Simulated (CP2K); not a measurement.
# PM6 run of C2H7BO2 (SMILES CB(O)CO)

What is the vertical electron affinity of C2H7BO2 at PM6? 

Program for the calculation: CP2K 2026.2.

2 further runs of the same task are left out: 2 set aside as unsound or not needed.

**1. The structure to begin with**

C2H7BO2 has 12 atoms, charge 0, and is taken as a singlet. As SMILES, `CB(O)CO`. The shape is that of a GFN2-xTB optimisation. This is one conformer, not always the lowest.

Bond lengths: C1–B2 1.594 Å, B2–O3 1.336 Å, B2–C4 1.600 Å, C4–O5 1.424 Å, C1–H6 1.090 Å, C1–H7 1.089 Å, C1–H8 1.088 Å, O3–H9 0.959 Å, C4–H10 1.102 Å, C4–H11 1.093 Å, O5–H12 0.962 Å. Some angles: C1–B2–O3 123.2°, C1–B2–C4 120.9°, O3–B2–C4 115.9°, B2–C4–O5 116.5°, B2–C1–H6 110.6°, B2–C1–H7 113.0°, B2–C1–H8 111.6°, B2–O3–H9 117.1°, B2–C4–H10 109.5°, B2–C4–H11 110.5°.

**2. Energy and forces at PM6**

Input file calc.inp:

```
&GLOBAL
   PROJECT calc
   RUN_TYPE ENERGY_FORCE
   PRINT_LEVEL MEDIUM
&END

&FORCE_EVAL
   METHOD QUICKSTEP
   &DFT
      CHARGE 0
      MULTIPLICITY 1
      &QS
         METHOD PM6
         EPS_DEFAULT 1.0E-10
         &SE
            &COULOMB
               CUTOFF [angstrom] 50
               RC_RANGE [angstrom] 0
            &END
            &EXCHANGE
               CUTOFF [angstrom] 50
               RC_RANGE [angstrom] 0
            &END
         &END
      &END
      # no periodic images
      &POISSON
         PERIODIC NONE
         POISSON_SOLVER ANALYTIC
      &END
      &SCF
         SCF_GUESS ATOMIC
         EPS_SCF 1.0E-07
         MAX_SCF 40
         &OT ON
            MINIMIZER DIIS
            PRECONDITIONER FULL_ALL
         &END
         &OUTER_SCF
            EPS_SCF 1.0E-07
            MAX_SCF 10
         &END
      &END
      &PRINT
         &MOMENTS
            PERIODIC F
            REFERENCE COM
            MAX_MOMENT 1
         &END
         &MO_CUBES
            NLUMO 5
            NHOMO -1
            WRITE_CUBE F
         &END
         &HIRSHFELD OFF
         &END
      &END
   &END
   # atoms, cell and kinds
   &SUBSYS
      # box in angstrom
      &CELL
         ABC [angstrom] 11.6 10.8 11.9
         PERIODIC NONE
      &END
      &COORD
         UNIT bohr
         C     -2.2662352    -0.1291250     1.3846023
         B      0.6079249    -0.6729315     0.6679237
         O      2.1849391    -1.9581342     2.1630183
         C      1.7976398     0.3908332    -1.8995527
         O      0.0953556     1.5808126    -3.6108698
         H     -2.5067028     1.8279888     1.9814534
         H     -2.9485586    -1.3140211     2.9224426
         H     -3.5141347    -0.4128863    -0.2243483
         H      1.5113463    -2.5948207     3.7194912
         H      3.3458735     1.7107502    -1.4532372
         H      2.6647028    -1.1384844    -2.9828949
         H     -0.9721507     2.7100184    -2.6680098
      &END
      &TOPOLOGY
         &CENTER_COORDINATES
         &END
      &END
   &END
   # extra output
   &PRINT
      &FORCES ON
      &END
   &END
&END
```

On the command line:

```console
OMP_NUM_THREADS=1 cp2k.psmp calc.inp > calc.out
```

What it wrote:

```text
CP2K| version string:                                       CP2K version 2026.2
[...]
 GLOBAL| Method name                                                        CP2K
[...]
 GLOBAL| Run type                                                   ENERGY_FORCE
[...]
                             - Atoms:                                         12
[...]
                             - Spherical basis functions:                     27
[...]
 Number of electrons:                                                         30
[...]
     1 OT DIIS     0.15E+00    0.0     0.37239895       -29.7478294496 -2.97E+01
[...]
    10 OT DIIS     0.15E+00    0.0     0.00000008       -36.0252676880 -1.04E-12
  *** SCF run converged in    10 steps ***
  Core-core repulsion energy [eV]:                           2196.03405571447092
  Core Hamiltonian energy [eV]:                             -1622.08120675541181
  Two-electron integral energy [eV]:                        -3108.50047310709579
  Electronic energy [eV]:                                   -3176.33144330895993
  Total energy [eV]:                                         -980.29738759448878
  Atomic reference energy [eV]:                               974.60941647177174
  Heat of formation [kcal/mol]:                              -131.16774053427153
[...]
 SE_DIPOLE| Moment [Debye]          0.80550984       0.09206857      -3.03027893
 SE_DIPOLE| Derivative [a.u.]       0.00000000       0.00000000       0.00000000
 *** WARNING in qs_scf_post_se.F:140 :: Printing of MO cube files not ***
 *** implemented for Semi-Empirical method.                           ***
 ENERGY| Total FORCE_EVAL ( QS ) energy [hartree]            -36.025267688042092
 FORCES| Atomic forces [hartree/bohr]
 FORCES|   Atom     x               y               z               |f|
 FORCES|      1  4.42583680E-03 -1.91942872E-03  5.60913892E-03   7.39828882E-03
 FORCES|      2 -2.66235587E-02  2.13704440E-02 -2.43023258E-02   4.19059995E-02
 FORCES|      3  1.11961658E-02 -1.22117210E-02  1.57373630E-02   2.28504891E-02
 FORCES|      4  8.93438308E-03 -2.21030541E-03  6.62384291E-03   1.13394861E-02
 FORCES|      5  2.08337822E-03 -4.98325084E-03  9.32175794E-05   5.40203140E-03
 FORCES|      6  2.72936352E-03  1.25470900E-03 -3.24373294E-04   3.02141324E-03
 FORCES|      7  1.13885477E-03 -1.17656323E-03 -4.34614424E-04   1.69416083E-03
 FORCES|      8  1.66747431E-03 -1.81063805E-03 -3.58454473E-03   4.34831481E-03
 FORCES|      9  3.28504520E-03 -1.86658698E-03  1.36095016E-03   4.01594998E-03
 FORCES|     10 -4.98439626E-04  2.82194475E-03  2.16955366E-03   3.59427007E-03
 FORCES|     11 -1.13922049E-03 -5.88075998E-03 -3.76942311E-03   7.07740856E-03
 FORCES|     12 -7.19928293E-03  6.61215643E-03  8.21215127E-04   9.80941801E-03
 FORCES| Sum     1.56125113E-16 -8.04911693E-16 -5.98479599E-16
[...]
```

Wall time 1 s (1 thread of Arm Neoverse N1, shared host); peak memory 0.14 GiB.

**3. The doublet anion**

Input file calc.inp:

```
&FORCE_EVAL
 METHOD QUICKSTEP
 &DFT
  CHARGE -1
  MULTIPLICITY 2
  LSD T
  &QS
   METHOD PM6
   EPS_DEFAULT 1.0E-10
   &SE
    &COULOMB
     CUTOFF [angstrom] 50
     RC_RANGE [angstrom] 0
    &END
    &EXCHANGE
     CUTOFF [angstrom] 50
     RC_RANGE [angstrom] 0
    &END
   &END
  &END
  &POISSON
   PERIODIC NONE
   POISSON_SOLVER ANALYTIC
  &END
  &SCF
   SCF_GUESS ATOMIC
   EPS_SCF 1.0E-07
   MAX_SCF 100
   ADDED_MOS 8
   &DIAGONALIZATION
    ALGORITHM STANDARD
   &END
   &MIXING
    METHOD DIRECT_P_MIXING
    ALPHA 0.4
   &END
  &END
  &PRINT
   &MOMENTS
    PERIODIC F
    REFERENCE COM
    MAX_MOMENT 1
   &END
   &MO ON
    ENERGIES T
    OCCUPATION_NUMBERS T
    NDIGITS 6
    &EACH
     QS_SCF 0
    &END
    ADD_LAST NUMERIC
   &END
   &HIRSHFELD OFF
   &END
  &END
 &END
 &SUBSYS
  &CELL
   ABC 11.6 10.8 11.9
   PERIODIC NONE
  &END
  &COORD
   UNIT bohr
   C     -2.2662352    -0.1291250     1.3846023
   B      0.6079249    -0.6729315     0.6679237
   O      2.1849391    -1.9581342     2.1630183
   C      1.7976398     0.3908332    -1.8995527
   O      0.0953556     1.5808126    -3.6108698
   H     -2.5067028     1.8279888     1.9814534
   H     -2.9485586    -1.3140211     2.9224426
   H     -3.5141347    -0.4128863    -0.2243483
   H      1.5113463    -2.5948207     3.7194912
   H      3.3458735     1.7107502    -1.4532372
   H      2.6647028    -1.1384844    -2.9828949
   H     -0.9721507     2.7100184    -2.6680098
  &END
  &TOPOLOGY
   &CENTER_COORDINATES
   &END
  &END
 &END
 &PRINT
  &FORCES ON
  &END
 &END
&END

&GLOBAL
 PROJECT calc
 RUN_TYPE ENERGY_FORCE
 PRINT_LEVEL MEDIUM
&END
```

On the command line:

```console
OMP_NUM_THREADS=1 cp2k.psmp calc.inp > calc.out
```

What it wrote:

```text
CP2K| version string:                                       CP2K version 2026.2
[...]
 GLOBAL| Method name                                                        CP2K
[...]
 GLOBAL| Run type                                                   ENERGY_FORCE
[...]
                             - Atoms:                                         12
[...]
                             - Spherical basis functions:                     27
[...]
 Number of electrons:                                                         16
[...]
     1 P_Mix/Diag. 0.40E+00    0.0     0.51277712       -28.4684866695 -2.85E+01
[...]
    83 DIIS/Diag.  0.19E-07    0.0     0.00000006       -35.9733678084  1.67E-09
  *** SCF run converged in    83 steps ***
  Core-core repulsion energy [eV]:                           2196.03405571447092
  Core Hamiltonian energy [eV]:                             -1642.10029342448934
  Two-electron integral energy [eV]:                        -3065.63776467651633
  Electronic energy [eV]:                                   -3174.91917576274727
  Total energy [eV]:                                         -978.88512004827635
  Atomic reference energy [eV]:                               974.60941647177174
  Heat of formation [kcal/mol]:                               -98.60007465306988
[...]
 SE_DIPOLE| Moment [Debye]          1.17612745      -1.09276221      -1.03759933
 SE_DIPOLE| Derivative [a.u.]       0.00000000       0.00000000       0.00000000
 ENERGY| Total FORCE_EVAL ( QS ) energy [hartree]            -35.973367808430098
 FORCES| Atomic forces [hartree/bohr]
 FORCES|   Atom     x               y               z               |f|
 FORCES|      1 -3.46476273E-02  9.52409386E-03  8.52296763E-03   3.69297633E-02
 FORCES|      2 -2.17453879E-02  1.90705680E-02 -2.47351091E-02   3.80575102E-02
 FORCES|      3  3.30184512E-02 -3.00695215E-02  3.78065220E-02   5.85126255E-02
 FORCES|      4  2.23456960E-02  4.34984666E-04 -6.69644562E-03   2.33315608E-02
 FORCES|      5 -7.63345406E-03  1.31094955E-02 -1.81882908E-02   2.36842229E-02
 FORCES|      6  5.66298047E-03 -1.12376859E-03 -1.29719407E-03   5.91734029E-03
 FORCES|      7  5.55296628E-03 -1.16544810E-03 -2.17914820E-03   6.07802523E-03
 FORCES|      8  5.27921311E-03 -2.00710695E-03 -2.09440568E-03   6.02371185E-03
 FORCES|      9  3.98232203E-03 -4.76491210E-03  6.55218504E-03   9.02742515E-03
 FORCES|     10 -3.65187787E-03  1.95031883E-03  1.48390608E-03   4.39794643E-03
 FORCES|     11 -4.38033400E-03 -3.75168904E-03 -5.50355864E-04   5.79356437E-03
 FORCES|     12 -3.78294797E-03 -1.20701456E-03  1.37536863E-03   4.20228727E-03
 FORCES| Sum     6.93889390E-18 -9.43689571E-16 -4.19803081E-16
[...]
```

Wall time 0.8 s (1 thread of Arm Neoverse N1, shared host); peak memory 0.14 GiB.

**4. What came out**

Level: PM6.

| quantity | value |
| --- | --- |
| singlet C2H7BO2: total energy | -36.02527 Eh |
| singlet C2H7BO2: dipole moment | 3.14 D |
| singlet C2H7BO2: heat of formation at this unrelaxed shape | -131.2 kcal/mol |
| singlet C2H7BO2: largest force on an atom | 2.155 eV/Å |
| doublet anion: total energy | -35.97337 Eh |
| doublet anion: HOMO energy (highest over α and β) | 1.11 eV |
| doublet anion: LUMO energy (lowest over α and β) | 6.91 eV |
| doublet anion: heat of formation at this unrelaxed shape | -98.6 kcal/mol |
| doublet anion: largest force on an atom | 3.009 eV/Å |
| vertical electron affinity (to the doublet anion) | -1.412 eV |

What this shows: The anion lies 1.41 eV (136 kJ/mol) above the neutral: the electron isn't bound at this level. The largest force (singlet C2H7BO2) is 2.15 eV/Å: the shape isn't a stationary point for this species at this level. The HOMO (doublet anion) lies at positive energy, 1.11 eV: the electron is unbound at this level or held by a compact basis; values depend on the basis.
